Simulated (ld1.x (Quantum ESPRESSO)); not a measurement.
# A TM potential for astatine, from input to tests

Do these settings give a usable potential? It is generated, then checked for transferability, scattering, ghosts and hardness.

The numbers are computed with ld1.x (Quantum ESPRESSO) 7.5 (PBE, scalar-relativistic, spin-unpolarised reference atom).

## 1. Starting point

Typed settings, in words:

```
element                 : astatine (At, Z = 85)
type                    : norm-conserving Troullier–Martins (Kleinman–Bylander form)
frozen core             : [Xe] 4f14 5d10
valence charge          : 7
reference configuration : 6s2 6p5
partial waves           : 6p (bound): rc 2.25 bohr; 6d channel at 0.35 Ry: rc 1.80 bohr; 6s (bound): rc 1.40 bohr
local potential         : the s channel
core correction         : not asked for
```

The outer shells as boxes (Hund's rule for the drawing; the calculation is spin-unpolarised):

```
[Xe] core
4f [↑↓][↑↓][↑↓][↑↓][↑↓][↑↓][↑↓]
5d [↑↓][↑↓][↑↓][↑↓][↑↓]
6s [↑↓]
6p [↑↓][↑↓][↑ ]
```

An earlier all-electron run gives the scale for the radii.

All-electron outer shells of the reference configuration (PBE, scalar-relativistic, ld1.x):

```csv
shell,level (eV),outermost node (bohr),outermost maximum (bohr)
5p,-116.83,0.46,0.82
5d,-39.62,0.49,0.97
6s,-19.37,0.93,1.70
6p,-6.67,1.07,2.19
```

## 2. Generating the potential

File At.in:

```
 &input
   title='At', zed=85., rel=1, dft='PBE', iswitch=3,
   config='[Xe] 4f14 5d10 6s2 6p5 6d-2',
   nld=3, rlderiv=2.45, eminld=-3.0, emaxld=5.0, deld=0.02
 /
 &inputp
   pseudotype=2, tm=.true., lloc=0,
   nlcc=.false.,
   file_pseudopw='At.UPF', file_wfcaegen='ae.wfc', file_wfcncgen='nc.wfc', file_beta='beta', file_chi='chi'
 /
3
6P  2  1   5.00   0.00  2.25  2.25  0.0
6D  3  2  -2.00   0.35  1.80  1.80  0.0
6S  1  0   2.00   0.00  1.40  1.40  0.0
 &test
   configts(1)='6s2 6p5'
 /
```

The run is started by

```
$ ld1.x < At.in > At.out
```

What the program wrote to At.out (without the banner and most projector matrices):

```text
     Program LD1 v.7.5
     --------------------------- All-electron run ----------------------------

     At
     scalar relativistic calculation

     atomic number is 85.00
     dft =PBE   lsd =0 sic =0 latt =0  beta=0.20 tr2=1.0E-14
     Exchange-correlation= PBE
                           (   1   4   3   4   0   0   0)
     mesh =1285 r(mesh) = 100.21809 a.u. xmin = -7.00 dx = 0.01250
     1 Ry =  13.60569312 eV, c = 137.03599908

     n l     nl                  e(Ry)          e(Ha)          e(eV)
     1 0     1S 1( 2.00)     -7051.8143     -3525.9072    -95944.8215
     2 0     2S 1( 2.00)     -1278.3993      -639.1996    -17393.5081
     2 1     2P 1( 6.00)     -1086.8586      -543.4293    -14787.4641
     3 0     3S 1( 2.00)      -311.9139      -155.9569     -4243.8047
     3 1     3P 1( 6.00)      -257.5942      -128.7971     -3504.7476
     4 0     4S 1( 2.00)       -73.4660       -36.7330      -999.5559
     4 1     4P 1( 6.00)       -55.6838       -27.8419      -757.6169
     3 2     3D 1(10.00)      -204.8386      -102.4193     -2786.9709
     5 0     5S 1( 2.00)       -13.7093        -6.8546      -186.5245
     5 1     5P 1( 6.00)        -8.5867        -4.2934      -116.8281
     4 2     4D 1(10.00)       -35.9179       -17.9590      -488.6882
     4 3     4F 1(14.00)       -14.2949        -7.1475      -194.4923
     5 2     5D 1(10.00)        -2.9123        -1.4561       -39.6237
     6 0     6S 1( 2.00)        -1.4240        -0.7120       -19.3740
     6 1     6P 1( 5.00)        -0.4900        -0.2450        -6.6669

     final scf error:  7.9E-16 reached in  26 iterations

     Etot =  -45735.860677 Ry,  -22867.930338 Ha, -622268.085087 eV

     Ekin =   52288.473810 Ry,   26144.236905 Ha,  711420.928535 eV
     Encl = -114639.010834 Ry,  -57319.505417 Ha,-1559743.201325 eV
     Eh   =   17436.947746 Ry,    8718.473873 Ha,  237241.760040 eV
     Exc  =    -822.271400 Ry,    -411.135700 Ha,  -11187.572337 eV

     normalization and overlap integrals

     s(1S/1S) =  1.000000  <r> =   0.0153  <r2> =    0.0003  r(max) =   0.0093
     s(2S/2S) =  1.000000  <r> =   0.0643  <r2> =    0.0049  r(max) =   0.0541
     s(2P/2P) =  1.000000  <r> =   0.0588  <r2> =    0.0042  r(max) =   0.0454
     s(3S/3S) =  1.000000  <r> =   0.1659  <r2> =    0.0315  r(max) =   0.1526
     s(3P/3P) =  1.000000  <r> =   0.1685  <r2> =    0.0329  r(max) =   0.1545
     s(4S/4S) =  1.000000  <r> =   0.3632  <r2> =    0.1488  r(max) =   0.3438
     s(4P/4P) =  1.000000  <r> =   0.3884  <r2> =    0.1713  r(max) =   0.3614
     s(3D/3D) =  1.000000  <r> =   0.1528  <r2> =    0.0273  r(max) =   0.1265
     s(5S/5S) =  1.000000  <r> =   0.7885  <r2> =    0.6956  r(max) =   0.7370
     s(5P/5P) =  1.000000  <r> =   0.8950  <r2> =    0.9011  r(max) =   0.8248
     s(4D/4D) =  1.000000  <r> =   0.4064  <r2> =    0.1903  r(max) =   0.3706
     s(4F/4F) =  1.000000  <r> =   0.4177  <r2> =    0.2071  r(max) =   0.3270
     s(5D/5D) =  1.000000  <r> =   1.1226  <r2> =    1.4476  r(max) =   0.9703
     s(6S/6S) =  1.000000  <r> =   1.9533  <r2> =    4.3023  r(max) =   1.7029
     s(6P/6P) =  1.000000  <r> =   2.6349  <r2> =    7.9908  r(max) =   2.1866

     ------------------------ End of All-electron run ------------------------

     --------------------- Generating NC pseudopotential ---------------------

      Generating local pot.: lloc=0, matching radius rcloc =   1.4000

      Wfc   6P  rcut= 2.242  Using Troullier-Martins method

      Wfc   6D  rcut= 1.790  Using Troullier-Martins method

     ------------------- End of pseudopotential generation -------------------

     [... the all-electron block is printed once more ...]


     Computing logarithmic derivative in   2.46236
     Computing logarithmic derivative in   2.46236
     Computing the partial wave expansion
       no projector for channel:   0
     R is outside the sphere for l=    1 j= 0.00
     R is outside the sphere for l=    2 j= 0.00

     ---------------------- Testing the pseudopotential ----------------------

     At
     scalar relativistic calculation

     atomic number is 85.00   valence charge is  7.00
     dft =PBE   lsd =0 sic =0 latt =0  beta=0.20 tr2=1.0E-14
     mesh =1285 r(mesh) = 100.21809 xmin = -7.00 dx = 0.01250

     n l     nl             e AE (Ry)        e PS (Ry)    De AE-PS (Ry)
     1 0     6S   1( 2.00)       -1.42396       -1.42395       -0.00001
     2 1     6P   1( 5.00)       -0.49001       -0.49001        0.00000

     eps = 5.4E-15  iter = 19

     Etot =  -45735.860677 Ry,  -22867.930338 Ha, -622268.085087 eV
     Etotps =   -22.192512 Ry,     -11.096256 Ha,    -301.944513 eV

     Ekin =       6.162823 Ry,       3.081411 Ha,      83.849478 eV
     Encl =     -43.198856 Ry,     -21.599428 Ha,    -587.750372 eV
     Ehrt =      18.114344 Ry,       9.057172 Ha,     246.458211 eV
     Ecxc =      -4.171881 Ry,      -2.085941 Ha,     -56.761333 eV
     Epseu=       0.901057 Ry,       0.450528 Ha,      12.259502 eV

     ---------------------- End of pseudopotential test ----------------------
```

Wall time 1.7 s (1 thread of Neoverse-V1, shared host). This counts the later configuration tests of the new file too.

All-electron and pseudo partial waves u(r) = r·R(r), from the program's wave files:

| r (bohr) | 6p AE | 6p PS |
| --- | --- | --- |
| 0.113 | -0.1467 | 0.0023 |
| 0.225 | 0.1101 | 0.0092 |
| 0.338 | 0.1952 | 0.0211 |
| 0.450 | -0.0117 | 0.0382 |
| 0.563 | -0.2277 | 0.0613 |
| 0.675 | -0.3278 | 0.0906 |
| 0.788 | -0.3112 | 0.1273 |
| 0.900 | -0.2152 | 0.1714 |
| 1.013 | -0.0775 | 0.2236 |
| 1.125 | 0.0706 | 0.2824 |
| 1.238 | 0.2133 | 0.3475 |
| 1.350 | 0.3386 | 0.4150 |
| 1.463 | 0.4447 | 0.4825 |
| 1.575 | 0.5290 | 0.5449 |
| 1.688 | 0.5942 | 0.5994 |
| 1.800 | 0.6411 | 0.6423 |
| 1.913 | 0.6729 | 0.6730 |
| 2.025 | 0.6913 | 0.6913 |
| 2.138 | 0.6989 | 0.6989 |
| 2.250 | 0.6975 | 0.6975 |
| 2.363 | 0.6889 | 0.6889 |
| 2.475 | 0.6748 | 0.6748 |
| 2.588 | 0.6561 | 0.6561 |
| 2.700 | 0.6344 | 0.6344 |
| 2.813 | 0.6102 | 0.6102 |
| 2.925 | 0.5846 | 0.5846 |

## 3. Transferability test

File At.test.in:

```
 &input
   title='At', zed=85., rel=1, dft='PBE', iswitch=2,
   config='[Xe] 4f14 5d10 6s2 6p5 6d-2'
 /
 &test
   file_pseudo='At.UPF', nconf=8,
   configts(1)='6s2 6p5',
   configts(2)='6s2 6p4',
   configts(3)='6s2 6p3',
   configts(4)='6s2 6p2',
   configts(5)='6s2 6p1',
   configts(6)='6s1 6p5',
   configts(7)='6s2 6p4.5',
   configts(8)='6s1 6p6'
 /
```

The run is started by

```
$ ld1.x < At.test.in > At.test.out
```

At.test.out, the pseudopotential blocks:

```text
     ---------------------- Testing the pseudopotential ----------------------

     At
     scalar relativistic calculation

     atomic number is 85.00   valence charge is  7.00
     dft =PBE   lsd =0 sic =0 latt =0  beta=0.20 tr2=1.0E-14
     mesh =1285 r(mesh) = 100.21809 xmin = -7.00 dx = 0.01250

     n l     nl             e AE (Ry)        e PS (Ry)    De AE-PS (Ry)
     1 0     6S   1( 2.00)       -1.42396       -1.42395       -0.00001
     2 1     6P   1( 5.00)       -0.49001       -0.49001        0.00000

     eps = 5.7E-15  iter = 19

     Etot =  -45735.860677 Ry,  -22867.930339 Ha, -622268.085088 eV
     Etotps =   -22.192512 Ry,     -11.096256 Ha,    -301.944513 eV

     Ekin =       6.162823 Ry,       3.081411 Ha,      83.849478 eV
     Encl =     -43.198856 Ry,     -21.599428 Ha,    -587.750372 eV
     Ehrt =      18.114344 Ry,       9.057172 Ha,     246.458211 eV
     Ecxc =      -4.171881 Ry,      -2.085941 Ha,     -56.761333 eV
     Epseu=       0.901057 Ry,       0.450528 Ha,      12.259502 eV

     ---------------------- End of pseudopotential test ----------------------

     ---------------------- Testing the pseudopotential ----------------------

     At
     scalar relativistic calculation

     atomic number is 85.00   valence charge is  7.00
     dft =PBE   lsd =0 sic =0 latt =0  beta=0.20 tr2=1.0E-14
     mesh =1285 r(mesh) = 100.21809 xmin = -7.00 dx = 0.01250

     n l     nl             e AE (Ry)        e PS (Ry)    De AE-PS (Ry)
     1 0     6S   1( 2.00)       -2.04817       -2.04863        0.00046
     2 1     6P   1( 4.00)       -1.06332       -1.06353        0.00021

     eps = 8.4E-15  iter = 15

     Etot =  -45735.090097 Ry,  -22867.545049 Ha, -622257.600817 eV
     Etotps =   -21.421473 Ry,     -10.710737 Ha,    -291.453988 eV
     dEtot_ae =       0.770580 Ry
     dEtot_ps =       0.771039 Ry,   Delta E=      -0.000460 Ry

     Ekin =       5.822681 Ry,       2.911340 Ha,      79.221608 eV
     Encl =     -38.562050 Ry,     -19.281025 Ha,    -524.663418 eV
     Ehrt =      14.127273 Ry,       7.063637 Ha,     192.211344 eV
     Ecxc =      -3.633599 Ry,      -1.816799 Ha,     -49.437626 eV
     Epseu=       0.824221 Ry,       0.412111 Ha,      11.214105 eV

     ---------------------- End of pseudopotential test ----------------------

     ---------------------- Testing the pseudopotential ----------------------

     At
     scalar relativistic calculation

     atomic number is 85.00   valence charge is  7.00
     dft =PBE   lsd =0 sic =0 latt =0  beta=0.20 tr2=1.0E-14
     mesh =1285 r(mesh) = 100.21809 xmin = -7.00 dx = 0.01250

     n l     nl             e AE (Ry)        e PS (Ry)    De AE-PS (Ry)
     1 0     6S   1( 2.00)       -2.73701       -2.73851        0.00149
     2 1     6P   1( 3.00)       -1.69580       -1.69635        0.00055

     eps = 3.1E-15  iter = 17

     Etot =  -45733.715500 Ry,  -22866.857750 Ha, -622238.898465 eV
     Etotps =   -20.045789 Ry,     -10.022895 Ha,    -272.736859 eV
     dEtot_ae =       2.145177 Ry
     dEtot_ps =       2.146723 Ry,   Delta E=      -0.001546 Ry

     Ekin =       5.284685 Ry,       2.642342 Ha,      71.901796 eV
     Encl =     -33.349642 Ry,     -16.674821 Ha,    -453.744988 eV
     Ehrt =      10.357336 Ry,       5.178668 Ha,     140.918736 eV
     Ecxc =      -3.035281 Ry,      -1.517640 Ha,     -41.297097 eV
     Epseu=       0.697112 Ry,       0.348556 Ha,       9.484694 eV

     ---------------------- End of pseudopotential test ----------------------

     ---------------------- Testing the pseudopotential ----------------------

     At
     scalar relativistic calculation

     atomic number is 85.00   valence charge is  7.00
     dft =PBE   lsd =0 sic =0 latt =0  beta=0.20 tr2=1.0E-14
     mesh =1285 r(mesh) = 100.21809 xmin = -7.00 dx = 0.01250

     n l     nl             e AE (Ry)        e PS (Ry)    De AE-PS (Ry)
     1 0     6S   1( 2.00)       -3.47531       -3.47770        0.00239
     2 1     6P   1( 2.00)       -2.37418       -2.37402       -0.00015

     eps = 8.9E-15  iter = 17

     Etot =  -45731.684975 Ry,  -22865.842487 Ha, -622211.271761 eV
     Etotps =   -18.013840 Ry,      -9.006920 Ha,    -245.090780 eV
     dEtot_ae =       4.175703 Ry
     dEtot_ps =       4.178672 Ry,   Delta E=      -0.002970 Ry

     Ekin =       4.558579 Ry,       2.279290 Ha,      62.022632 eV
     Encl =     -27.684030 Ry,     -13.842015 Ha,    -376.660410 eV
     Ehrt =       7.000565 Ry,       3.500282 Ha,      95.247538 eV
     Ecxc =      -2.406800 Ry,      -1.203400 Ha,     -32.746187 eV
     Epseu=       0.517846 Ry,       0.258923 Ha,       7.045647 eV

     ---------------------- End of pseudopotential test ----------------------

     ---------------------- Testing the pseudopotential ----------------------

     At
     scalar relativistic calculation

     atomic number is 85.00   valence charge is  7.00
     dft =PBE   lsd =0 sic =0 latt =0  beta=0.20 tr2=1.0E-14
     mesh =1285 r(mesh) = 100.21809 xmin = -7.00 dx = 0.01250

     n l     nl             e AE (Ry)        e PS (Ry)    De AE-PS (Ry)
     1 0     6S   1( 2.00)       -4.25365       -4.25429        0.00064
     2 1     6P   1( 1.00)       -3.09022       -3.08458       -0.00564  !

     eps = 1.1E-15  iter = 17

     Etot =  -45728.957083 Ry,  -22864.478542 Ha, -622174.156906 eV
     Etotps =   -15.286745 Ry,      -7.643373 Ha,    -207.986767 eV
     dEtot_ae =       6.903594 Ry
     dEtot_ps =       6.905767 Ry,   Delta E=      -0.002173 Ry

     Ekin =       3.655776 Ry,       1.827888 Ha,      49.739362 eV
     Encl =     -21.649938 Ry,     -10.824969 Ha,    -294.562414 eV
     Ehrt =       4.196550 Ry,       2.098275 Ha,      57.096977 eV
     Ecxc =      -1.774634 Ry,      -0.887317 Ha,     -24.145122 eV
     Epseu=       0.285500 Ry,       0.142750 Ha,       3.884430 eV

     ---------------------- End of pseudopotential test ----------------------

     ---------------------- Testing the pseudopotential ----------------------

     At
     scalar relativistic calculation

     atomic number is 85.00   valence charge is  7.00
     dft =PBE   lsd =0 sic =0 latt =0  beta=0.20 tr2=1.0E-14
     mesh =1285 r(mesh) = 100.21809 xmin = -7.00 dx = 0.01250

     n l     nl             e AE (Ry)        e PS (Ry)    De AE-PS (Ry)
     1 0     6S   1( 1.00)       -2.12156       -2.12038       -0.00118
     2 1     6P   1( 5.00)       -1.11603       -1.11657        0.00055

     eps = 6.0E-17  iter = 15

     Etot =  -45734.094983 Ry,  -22867.047492 Ha, -622244.061601 eV
     Etotps =   -20.426605 Ry,     -10.213303 Ha,    -277.918124 eV
     dEtot_ae =       1.765694 Ry
     dEtot_ps =       1.765907 Ry,   Delta E=      -0.000213 Ry

     Ekin =       5.920147 Ry,       2.960073 Ha,      80.547700 eV
     Encl =     -37.622680 Ry,     -18.811340 Ha,    -511.882642 eV
     Ehrt =      13.758751 Ry,       6.879375 Ha,     187.197337 eV
     Ecxc =      -3.550549 Ry,      -1.775274 Ha,     -48.307679 eV
     Epseu=       1.067726 Ry,       0.533863 Ha,      14.527159 eV

     ---------------------- End of pseudopotential test ----------------------

     ---------------------- Testing the pseudopotential ----------------------

     At
     scalar relativistic calculation

     atomic number is 85.00   valence charge is  7.00
     dft =PBE   lsd =0 sic =0 latt =0  beta=0.20 tr2=1.0E-14
     mesh =1285 r(mesh) = 100.21809 xmin = -7.00 dx = 0.01250

     n l     nl             e AE (Ry)        e PS (Ry)    De AE-PS (Ry)
     1 0     6S   1( 2.00)       -1.72665       -1.72679        0.00014
     2 1     6P   1( 4.50)       -0.76812       -0.76818        0.00006

     eps = 3.9E-15  iter = 17

     Etot =  -45735.547077 Ry,  -22867.773539 Ha, -622263.818345 eV
     Etotps =   -21.878744 Ry,     -10.939372 Ha,    -297.675471 eV
     dEtot_ae =       0.313600 Ry
     dEtot_ps =       0.313769 Ry,   Delta E=      -0.000169 Ry

     Ekin =       6.018066 Ry,       3.009033 Ha,      81.879964 eV
     Encl =     -40.962702 Ry,     -20.481351 Ha,    -557.325960 eV
     Ehrt =      16.109628 Ry,       8.054814 Ha,     219.182652 eV
     Ecxc =      -3.912495 Ry,      -1.956248 Ha,     -53.232207 eV
     Epseu=       0.868760 Ry,       0.434380 Ha,      11.820079 eV

     ---------------------- End of pseudopotential test ----------------------

     ---------------------- Testing the pseudopotential ----------------------

     At
     scalar relativistic calculation

     atomic number is 85.00   valence charge is  7.00
     dft =PBE   lsd =0 sic =0 latt =0  beta=0.20 tr2=1.0E-14
     mesh =1285 r(mesh) = 100.21809 xmin = -7.00 dx = 0.01250

     n l     nl             e AE (Ry)        e PS (Ry)    De AE-PS (Ry)
     1 0     6S   1( 1.00)       -1.49306       -1.49128       -0.00177
     2 1     6P   1( 6.00)       -0.53576       -0.53584        0.00008

     eps = 6.7E-15  iter = 17

     Etot =  -45734.915100 Ry,  -22867.457550 Ha, -622255.219860 eV
     Etotps =   -21.247383 Ry,     -10.623691 Ha,    -289.085367 eV
     dEtot_ae =       0.945577 Ry
     dEtot_ps =       0.945130 Ry,   Delta E=       0.000447 Ry

     Ekin =       6.265514 Ry,       3.132757 Ha,      85.246663 eV
     Encl =     -42.290531 Ry,     -21.145265 Ha,    -575.391982 eV
     Ehrt =      17.741805 Ry,       8.870902 Ha,     241.389548 eV
     Ecxc =      -4.099710 Ry,      -2.049855 Ha,     -55.779403 eV
     Epseu=       1.135540 Ry,       0.567770 Ha,      15.449808 eV

     ---------------------- End of pseudopotential test ----------------------
```

Excitation and ionisation energies from 6s2 6p5, with the error of the potential.

```csv
valence configuration,charge,ΔE all-electron (eV),error AE − PS (meV)
6s2 6p4,+1,10.484,-6.3
6s2 6p3,+2,29.187,-21
6s2 6p2,+3,56.813,-40
6s2 6p1,+4,93.928,-30
6s1 6p5,+1,24.023,-2.9
6s2 6p4.5,+0.5,4.267,-2.3
6s1 6p6,0,12.865,+6.1
```

## 4. Scattering by logarithmic derivatives

Taken from the files of the generation run. The phase is arctan(r·u′/u) with u = r·R, unwrapped, with energies in Ry. A pole is an energy at which the radial function vanishes at the test radius. The pseudo phase is shifted by a multiple of π to meet the all-electron one at the reference energy. Levels narrower than the energy grid can be missing from the poles. The last column is the largest difference on the grid between −1 and +1 Ry.

| channel | radius (bohr) | reference (Ry) | poles AE | poles PS | window around the reference with phases within 0.05 rad (Ry) | largest difference near zero (rad) |
| --- | --- | --- | --- | --- | --- | --- |
| s | 2.46 | -1.42 | -0.25 | -0.32, 2.18 | below 0.6 | 0.087 |
| p | 2.46 | -0.49 | 1.76 | 1.70 | below 4.3 | 0.004 |
| d | 2.46 | 0.35 | -2.82, 4.85 | 4.21 | -2.4 to 1.3 | 0.007 |

Phases (rad) along the scan:

| E (Ry) | s AE | s PS | p AE | p PS |
| --- | --- | --- | --- | --- |
| -3.00 | 1.159 | 1.154 | 1.268 | 1.266 |
| -2.52 | 0.988 | 0.981 | 1.219 | 1.217 |
| -2.04 | 0.437 | 0.425 | 1.141 | 1.138 |
| -1.56 | -0.858 | -0.859 | 0.996 | 0.993 |
| -1.08 | -1.344 | -1.346 | 0.655 | 0.652 |
| -0.60 | -1.506 | -1.513 | -0.222 | -0.222 |
| -0.12 | -1.589 | -1.605 | -1.012 | -1.013 |
| 0.36 | -1.646 | -1.680 | -1.309 | -1.311 |
| 0.84 | -1.693 | -1.780 | -1.443 | -1.447 |
| 1.32 | -1.739 | -2.202 | -1.521 | -1.526 |
| 1.80 | -1.791 | -4.529 | -1.574 | -1.581 |
| 2.28 | -1.857 | -4.736 | -1.616 | -1.626 |
| 2.76 | -1.955 | -4.814 | -1.654 | -1.667 |
| 3.24 | -2.126 | -4.874 | -1.691 | -1.710 |
| 3.72 | -2.491 | -4.939 | -1.731 | -1.759 |
| 4.20 | -3.260 | -5.023 | -1.781 | -1.826 |
| 4.68 | -3.957 | -5.157 | -1.848 | -1.929 |

## 5. Cutoff and ghost test in a Bessel basis

A separate test, outside the generator: the pseudo-atom's Hamiltonian at the reference potential is diagonalised in spherical Bessel functions j_l(qr) that vanish at 20 bohr, with q² up to the cutoff.

All-electron valence levels (Ry): 6p -0.4900, 6s -1.4240. The lowest levels of each channel (Ry) by cutoff; the last column sums, over occupied levels, occupation times the distance from the level at 400 Ry. A positive value at high cutoff is not a bound level.

| cutoff (Ry) | p #1 | d #1 | s #1 | f #1 | Σ f·Δε (mRy) |
| --- | --- | --- | --- | --- | --- |
| 8 | -0.4609 | 0.0163 | -1.2027 | 0.1138 | 588.1 |
| 21 | -0.4891 | -0.0118 | -1.2832 | 0.1138 | 286.1 |
| 45 | -0.4900 | -0.0599 | -1.4150 | 0.1138 | 17.9 |
| 70 | -0.4900 | -0.1096 | -1.4197 | 0.1138 | 8.4 |
| 120 | -0.4900 | -2.6273 | -1.4226 | 0.1138 | 2.7 |
| 180 | -0.4900 | -4.0409 | -1.4236 | 0.1138 | 0.7 |
| 230 | -0.4900 | -4.1007 | -1.4238 | 0.1138 | 0.3 |
| 400 | -0.4900 | -4.1047 | -1.4239 | 0.1138 | 0.0 |

The sum stays within 10 mRy from 70 Ry and within 1 mRy from 180 Ry. The sum leaves out empty levels, which can need more. Ghost test: ghost state, bound below the all-electron valence or empty levels of the same l: d at -55.8 eV.

## 6. Outcome

| quantity | value |
| --- | --- |
| cutoffs for 10 and 1 mRy, occupied levels | 70 Ry and 180 Ry |
| bound ghosts | d at -55.85 eV |
| largest test error (AE − PS) | -40 meV, for 6s2 6p2 |
| largest phase difference near zero energy, channels read | 0.087 rad |

It has a bound ghost (d), a state that the atom doesn't have, and that rules the file out. By total energies transferability is fair: the largest error is 40 meV on 56.8 eV, for 6s2 6p2. That test lies far up in energy; among those under 40 eV, nearer to bonding, the largest error is 21 meV. It counts as of middling hardness, with 70 Ry needed at the looser tolerance. The tighter tolerance needs 180 Ry, and converged work needs a cutoff nearer that. The slowest occupied level is 6s: taken alone it needs 160 Ry to come within 1 mRy, against 18 Ry for 6p. Near zero energy the largest phase difference among the channels read is 0.09 rad, in the s channel. These are tests on the free atom; a crystal test is still owed.
